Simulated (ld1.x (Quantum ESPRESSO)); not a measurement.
# Tm: generating and testing a PAW potential

Task: generate the file, and judge it by its errors in other configurations, its logarithmic derivatives, its ghosts and its cutoff.

Method: ld1.x (Quantum ESPRESSO) 7.5, LDA (PW92), scalar-relativistic.

15 further runs of the same task are left out: 11 that didn't finish, 4 set aside as unsound or not needed.

## 1. Starting point

Typed settings, in words:

```
element                 : thulium (Tm, Z = 69)
type                    : PAW
frozen core             : [Kr] 4d10
valence charge          : 23
reference configuration : 4f13 5s2 5p6 5d0 6s2 6p0
partial waves           : 5s (bound): rcut 1.70, rcutus 1.90 bohr; 6s (bound): rcut 1.70, rcutus 1.90 bohr; 5p (bound): rcut 1.95, rcutus 2.20 bohr; 6p (bound, empty): rcut 1.95, rcutus 2.20 bohr; 5d (bound, empty): rcut 2.50, rcutus 3.50 bohr; 5d channel at 3.25 Ry: rcut 2.50, rcutus 3.50 bohr; 4f (bound): rcut 0.90, rcutus 1.00 bohr; 4f channel at 2.25 Ry: rcut 0.90, rcutus 1.00 bohr
local potential         : all-electron potential smoothed inside 0.85 bohr (lloc = -1)
core correction         : Bessel-smoothed model core inside 0.75 bohr
augmentation charge     : PSQ, inside the norm-conserving radii
```

The outer shells as boxes (Hund's rule for the drawing; the calculation is spin-unpolarised):

```
[Kr] core
4d [↑↓][↑↓][↑↓][↑↓][↑↓]
4f [↑↓][↑↓][↑↓][↑↓][↑↓][↑↓][↑ ]
5s [↑↓]
5p [↑↓][↑↓][↑↓]
5d [  ][  ][  ][  ][  ]
6s [↑↓]
6p [  ][  ][  ]
```

The nodes and maxima of the atom's own shells, from an earlier all-electron run, set the scale for the radii.

All-electron outer shells of the reference configuration (LDA (PW92), scalar-relativistic, ld1.x):

```tsv
shell	level (eV)	outermost node (bohr)	outermost maximum (bohr)
4p	-325.67	0.26	0.49
4d	-171.46	0.24	0.50
5s	-53.55	0.59	1.10
5p	-27.06	0.64	1.26
6s	-4.03	1.49	3.25
4f	-3.32	–	0.49
6p	-1.17	1.84	4.67
5d	-0.95	0.72	2.12
```

## 2. Generating the potential

Tm.in

```
 &input
   title='Tm', zed=69., rel=1, dft='PW', iswitch=3,
   config='[Xe] 4f13 5d0 6s2 6p0',
   nld=4, rlderiv=3.80, eminld=-6.0, emaxld=5.0, deld=0.02
 /
 &inputp
   pseudotype=3, lpaw=.true., tm=.true., lloc=-1, rcloc=0.85,
   nlcc=.true., new_core_ps=.true., rcore=0.75,
   which_augfun='PSQ', rmatch_augfun_nc=.true.,
   file_pseudopw='Tm.UPF', file_wfcaegen='ae.wfc', file_wfcncgen='nc.wfc', file_beta='beta', file_chi='chi', file_wfcusgen='us.wfc'
 /
8
5S  1  0   2.00   0.00  1.70  1.90  0.0
6S  2  0   2.00   0.00  1.70  1.90  0.0
5P  2  1   6.00   0.00  1.95  2.20  0.0
6P  3  1   0.00   0.00  1.95  2.20  0.0
5D  3  2   0.00   0.00  2.50  3.50  0.0
5D  3  2   0.00   3.25  2.50  3.50  0.0
4F  4  3  13.00   0.00  0.90  1.00  0.0
4F  4  3   0.00   2.25  0.90  1.00  0.0
 &test
   configts(1)='4f13 5s2 5p6 5d0 6s2 6p0'
 /
```

Command:

```sh
$ ld1.x < Tm.in > Tm.out
```

What the program wrote to Tm.out (without the banner and most projector matrices):

```text
     Program LD1 v.7.5
     --------------------------- All-electron run ----------------------------

     Tm
     scalar relativistic calculation

     atomic number is 69.00
     dft =PW   lsd =0 sic =0 latt =0  beta=0.20 tr2=1.0E-14
     Exchange-correlation= PW
                           (   1   4   0   0   0   0   0)
     mesh =1269 r(mesh) = 101.07810 a.u. xmin = -7.00 dx = 0.01250
     1 Ry =  13.60569312 eV, c = 137.03599908

     n l     nl                  e(Ry)          e(Ha)          e(eV)
     1 0     1S 1( 2.00)     -4353.9933     -2176.9967    -59239.0971
     2 0     2S 1( 2.00)      -734.6674      -367.3337     -9995.6592
     2 1     2P 1( 6.00)      -648.9068      -324.4534     -8828.8264
     3 0     3S 1( 2.00)      -165.0719       -82.5359     -2245.9173
     3 1     3P 1( 6.00)      -139.1066       -69.5533     -1892.6411
     4 0     4S 1( 2.00)       -32.4726       -16.2363      -441.8127
     4 1     4P 1( 6.00)       -23.9364       -11.9682      -325.6707
     3 2     3D 1(10.00)      -106.9950       -53.4975     -1455.7415
     5 0     5S 1( 2.00)        -3.9355        -1.9678       -53.5457
     5 1     5P 1( 6.00)        -1.9886        -0.9943       -27.0556
     4 2     4D 1(10.00)       -12.6018        -6.3009      -171.4562
     4 3     4F 1(13.00)        -0.2438        -0.1219        -3.3170
     5 2     5D 1( 0.00)        -0.0699        -0.0350        -0.9514
     6 0     6S 1( 2.00)        -0.2963        -0.1482        -4.0317
     6 1     6P 1( 0.00)        -0.0859        -0.0430        -1.1687

     final scf error:  7.2E-15 reached in  37 iterations

     Etot =  -27118.051474 Ry,  -13559.025737 Ha, -368959.886455 eV

     Ekin =   29472.253409 Ry,   14736.126704 Ha,  400990.435523 eV
     Encl =  -66672.366827 Ry,  -33336.183413 Ha, -907123.762831 eV
     Eh   =   10635.442564 Ry,    5317.721282 Ha,  144702.567746 eV
     Exc  =    -553.380620 Ry,    -276.690310 Ha,   -7529.126894 eV

     normalization and overlap integrals

     s(1S/1S) =  1.000000  <r> =   0.0200  <r2> =    0.0005  r(max) =   0.0126
     s(2S/2S) =  1.000000  <r> =   0.0849  <r2> =    0.0085  r(max) =   0.0718
     s(2P/2P) =  1.000000  <r> =   0.0754  <r2> =    0.0069  r(max) =   0.0588
     s(3S/3S) =  1.000000  <r> =   0.2212  <r2> =    0.0559  r(max) =   0.2026
     s(3P/3P) =  1.000000  <r> =   0.2205  <r2> =    0.0563  r(max) =   0.2001
     s(4S/4S) =  1.000000  <r> =   0.4981  <r2> =    0.2802  r(max) =   0.4623
     s(4P/4P) =  1.000000  <r> =   0.5287  <r2> =    0.3183  r(max) =   0.4860
     s(3D/3D) =  1.000000  <r> =   0.1999  <r2> =    0.0469  r(max) =   0.1638
     s(5S/5S) =  1.000000  <r> =   1.2297  <r2> =    1.7063  r(max) =   1.0952
     s(5P/5P) =  1.000000  <r> =   1.4750  <r2> =    2.4886  r(max) =   1.2566
     s(4D/4D) =  1.000000  <r> =   0.5719  <r2> =    0.3800  r(max) =   0.4983
     s(4F/4F) =  1.000000  <r> =   0.8109  <r2> =    0.9281  r(max) =   0.4921
     s(5D/5D) =  1.000000  <r> =   3.6113  <r2> =   17.1359  r(max) =   2.1242
     s(6S/6S) =  1.000000  <r> =   3.9164  <r2> =   17.5330  r(max) =   3.2492
     s(6P/6P) =  1.000000  <r> =   5.7471  <r2> =   38.2656  r(max) =   4.6688

     ------------------------ End of All-electron run ------------------------

     --------------------- Generating PAW atomic setup --------------------

      Generating local potential from pseudized AE potential:
      Matching radius rcloc =   0.8500

      Local pseudo, rcloc= 0.853 Estimated cut-off energy=    34.16 Ry

      Computing core charge for nlcc:

       r > 0.75 : true rho core
      Core charge pseudized with two Bessel functions
      Integrated core pseudo-charge :  25.91
      Wfc-us  5S rcutus= 1.898  Estimated cut-off energy=    15.08 Ry
      Wfc-us  6S rcutus= 1.898  Estimated cut-off energy=    30.02 Ry
      Wfc-us  5P rcutus= 2.205  Estimated cut-off energy=    17.30 Ry
      Wfc-us  6P rcutus= 2.205  Estimated cut-off energy=    31.31 Ry
      Wfc-us  5D rcutus= 3.459  Estimated cut-off energy=     9.48 Ry
      Wfc-us  5D rcutus= 3.459  Estimated cut-off energy=    12.40 Ry
      Wfc-us  4F rcutus= 0.991  Estimated cut-off energy=   160.39 Ry
      Wfc-us  4F rcutus= 0.991  Estimated cut-off energy=   195.40 Ry

     Required augmentation: PSQ   radius:    3.500000

     Q pseudized with Bessel functions
     Expected ecutrho=     867.7337 due to l1=  3   l2=  3

     Estimated PAW energy = -929.829142 Ryd

     The PAW screened D coefficients
    24.27195    10.28364     0.00000     0.00000     0.00000     0.00000
     0.00000     0.00000
    10.28364     4.31916     0.00000     0.00000     0.00000     0.00000
     0.00000     0.00000
     0.00000     0.00000     2.72466     1.45528     0.00000     0.00000
     0.00000     0.00000
     0.00000     0.00000     1.45528     0.60790     0.00000     0.00000
     0.00000     0.00000
     0.00000     0.00000     0.00000     0.00000    -0.03035     0.06915
     0.00000     0.00000
     0.00000     0.00000     0.00000     0.00000     0.06915     0.45944
     0.00000     0.00000
     0.00000     0.00000     0.00000     0.00000     0.00000     0.00000
    -2.94255    -1.54035
     0.00000     0.00000     0.00000     0.00000     0.00000     0.00000
    -1.54035    -0.75760

     The PAW descreened D coefficients (US)
     5.37102     1.34053     0.00000     0.00000     0.00000     0.00000
     0.00000     0.00000
     1.34053     0.68452     0.00000     0.00000     0.00000     0.00000
     0.00000     0.00000
     0.00000     0.00000     4.35331     0.22362     0.00000     0.00000
     0.00000     0.00000
     0.00000     0.00000     0.22362    -0.66062     0.00000     0.00000
     0.00000     0.00000
     0.00000     0.00000     0.00000     0.00000     0.46104     1.91352
     0.00000     0.00000
     0.00000     0.00000     0.00000     0.00000     1.91352     4.43074
     0.00000     0.00000
     0.00000     0.00000     0.00000     0.00000     0.00000     0.00000
    33.83227    12.55027
     0.00000     0.00000     0.00000     0.00000     0.00000     0.00000
    12.55027    10.52060

     ------------------- End of pseudopotential generation -------------------

     [... the all-electron block is printed once more ...]


     Computing logarithmic derivative in   3.79872
     Computing logarithmic derivative in   3.79872
     Computing the partial wave expansion
     R is outside the sphere for l=    0 j= 0.00
     R is outside the sphere for l=    0 j= 0.00
     R is outside the sphere for l=    1 j= 0.00
     R is outside the sphere for l=    1 j= 0.00
     R is outside the sphere for l=    2 j= 0.00
     R is outside the sphere for l=    2 j= 0.00
     R is outside the sphere for l=    3 j= 0.00
     R is outside the sphere for l=    3 j= 0.00

     ---------------------- Testing the pseudopotential ----------------------

     Tm
     scalar relativistic calculation

     atomic number is 69.00   valence charge is 23.00
     dft = SLA  PW   NOGX NOGC   lsd =0 sic =0 latt =0  beta=0.20 tr2=1.0E-14
     mesh =1269 r(mesh) = 101.07810 xmin = -7.00 dx = 0.01250

     n l     nl             e AE (Ry)        e PS (Ry)    De AE-PS (Ry)
     4 3     4F   1(13.00)       -0.24379       -0.24398        0.00019
     1 0     5S   1( 2.00)       -3.93554       -3.93576        0.00023
     2 1     5P   1( 6.00)       -1.98855       -1.98875        0.00020
     3 2     5D   1( 0.00)       -0.06993       -0.07003        0.00010
     2 0     6S   1( 2.00)       -0.29632       -0.29639        0.00007
     3 1     6P   1( 0.00)       -0.08590       -0.08596        0.00006

     eps = 9.4E-15  iter = 12

     Etot =  -27118.051474 Ry,  -13559.025737 Ha, -368959.886455 eV
     Etotps =  -929.828944 Ry,    -464.914472 Ha,  -12650.967263 eV

     Ekin =     803.663886 Ry,     401.831943 Ha,   10934.404212 eV
     Encl =   -1604.781671 Ry,    -802.390836 Ha,  -21834.166950 eV
     Ehrt =     424.669328 Ry,     212.334664 Ha,    5777.920560 eV
     Ecxc =    -553.380487 Ry,    -276.690243 Ha,   -7529.125084 eV
     (Ecc =    -103.139951 Ry,     -51.569975 Ha,   -1403.290515 eV)

     ---------------------- End of pseudopotential test ----------------------
```

Run time: 3.8 s. Hardware: 1 thread of Neoverse-V2, shared host. This counts the later configuration tests of the new file too.

All-electron and pseudo partial waves u(r) = r·R(r), from the program's wave files:

| r (bohr) | 6s AE | 6s PS |
| --- | --- | --- |
| 0.175 | -0.1031 | -0.1934 |
| 0.350 | 0.1402 | -0.3500 |
| 0.525 | 0.0619 | -0.4430 |
| 0.700 | -0.1367 | -0.4620 |
| 0.875 | -0.2436 | -0.4135 |
| 1.050 | -0.2414 | -0.3165 |
| 1.225 | -0.1680 | -0.1939 |
| 1.400 | -0.0602 | -0.0653 |
| 1.575 | 0.0570 | 0.0573 |
| 1.750 | 0.1688 | 0.1691 |
| 1.925 | 0.2682 | 0.2682 |
| 2.100 | 0.3519 | 0.3519 |
| 2.275 | 0.4196 | 0.4196 |
| 2.450 | 0.4721 | 0.4721 |
| 2.625 | 0.5111 | 0.5111 |
| 2.800 | 0.5382 | 0.5382 |
| 2.975 | 0.5550 | 0.5550 |
| 3.150 | 0.5633 | 0.5633 |
| 3.325 | 0.5643 | 0.5643 |
| 3.500 | 0.5595 | 0.5595 |
| 3.675 | 0.5498 | 0.5498 |
| 3.850 | 0.5363 | 0.5363 |
| 4.025 | 0.5198 | 0.5198 |
| 4.200 | 0.5010 | 0.5010 |
| 4.375 | 0.4805 | 0.4805 |
| 4.550 | 0.4589 | 0.4589 |

[end of part 1 of 2]
